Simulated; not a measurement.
**SVWN5/cc-pVTZ run of SiS (SMILES [Si-]#[S+])**

Aim: the electronic atomisation energy of SiS at SVWN5/cc-pVTZ, from 3 runs. 

The calculation is run with an electronic-structure code.

43 further runs of the same task are left out: 43 set aside as unsound or not needed.

## Step 1: The molecule

The species is SiS (2 atoms), meant as a singlet with charge 0. SMILES: `[Si-]#[S+]`. The bond length is the measured one.

Bond lengths: Si1–S2 1.929 Å.

## Step 2: The energy at SVWN5/cc-pVTZ

Input file input.yaml:

```yaml
basis:
  gaussian: {orbitals: cc-pVTZ}
crystal:
  periodic: [false, false, false]
  atoms:
    - {symbol: Si, position_ang: [0.000000, 0.000000, 0.000000]}
    - {symbol: S, position_ang: [0.000000, 0.000000, 1.929321]}
hamiltonian: {xc: {name: SVWN5}}
accuracy: high
output: {orbitals: {seedname: orbitals}}
```

The run is started by

```sh
$ dft run input.yaml --threads 1 --pin off --max-ram 3480MiB --events-out events.jsonl --progress --plain --runs-dir runs
```

The log of the run:

```text
Warning: RAYON_NUM_THREADS=1 ignored (pool sized by the plan → 1); use --threads N
Functional definition: SVWN5
  name "SVWN5"
  exchange = slater_x
  correlation = vwn5_c
939 factors; integrals over basis functions are off by at most 3.3e-9 eV
mean field evaluation 1: about -18643.5225 eV, gradient 2.5e1 eV
mean field evaluation 2: about -18620.2812 eV, gradient 8.3e1 eV
mean field evaluation 4: about -18645.4686 eV, gradient 5.4e0 eV
mean field evaluation 8: about -18645.5537 eV, gradient 3.9e-1 eV
mean field evaluation 16: about -18645.5543 eV, gradient 2.3e-6 eV
mean field -18645.55427600 eV, -685.2114812322 hartree, gradient 5.0e-8 eV, S^2 0.000000; 0 other end points of the search recorded, 0 dependent functions left out
reference -18645.55427789 eV, -685.2114813018 hartree; 15, 15 occupied and 53, 53 virtual orbitals, 939 factors
Total energy: -18645.55427789 eV, -685.2114813018 hartree
```

Run time: 1.5 s. Hardware: 1 thread of Arm Neoverse V1, shared host; peak memory 0.12 GiB.

## Step 3: The S atom at the same level

Input file job.yaml:

```yaml
crystal:
  periodic: [false, false, false]
  atoms:
    - {symbol: S, position_ang: [0.000000, 0.000000, 0.000000]}
basis:
  gaussian:
    orbitals: cc-pVTZ
magnetization:
  spin_polarized: true
  initial_magnetization: 2
hamiltonian:
  xc: {name: SVWN5}
accuracy: high
```

Run the same way, it converges to -396.73285 Eh (log not shown).

## Step 4: The Si atom, same level

Input file in.yaml:

```yaml
crystal:
  periodic: [false, false, false]
  atoms:
    - {symbol: Si, position_ang: [0.000000, 0.000000, 0.000000]}
basis:
  gaussian: {orbitals: cc-pVTZ}
magnetization: {spin_polarized: true, initial_magnetization: 2}
hamiltonian: {xc: {name: SVWN5}}
accuracy: high
```

Run the same way, it converges to -288.21127 Eh (log not shown).

## Step 5: Results

At SVWN5/cc-pVTZ:

| quantity | value |
| --- | --- |
| molecule: total energy | -685.21148 Eh |
| molecule: HOMO energy | -7.01 eV |
| molecule: LUMO energy | -3.23 eV |
| molecule: HOMO–LUMO gap | 3.78 eV |
| S atom: total energy | -396.73285 Eh |
| S atom: ⟨S²⟩ | 2.002 |
| Si atom: total energy | -288.21127 Eh |
| Si atom: ⟨S²⟩ | 2.002 |
| electronic atomisation energy | 7.275 eV |

What this shows: Taking the molecule apart into free atoms costs 7.28 eV (168 kcal/mol), before zero-point energy and without spin-orbit coupling.
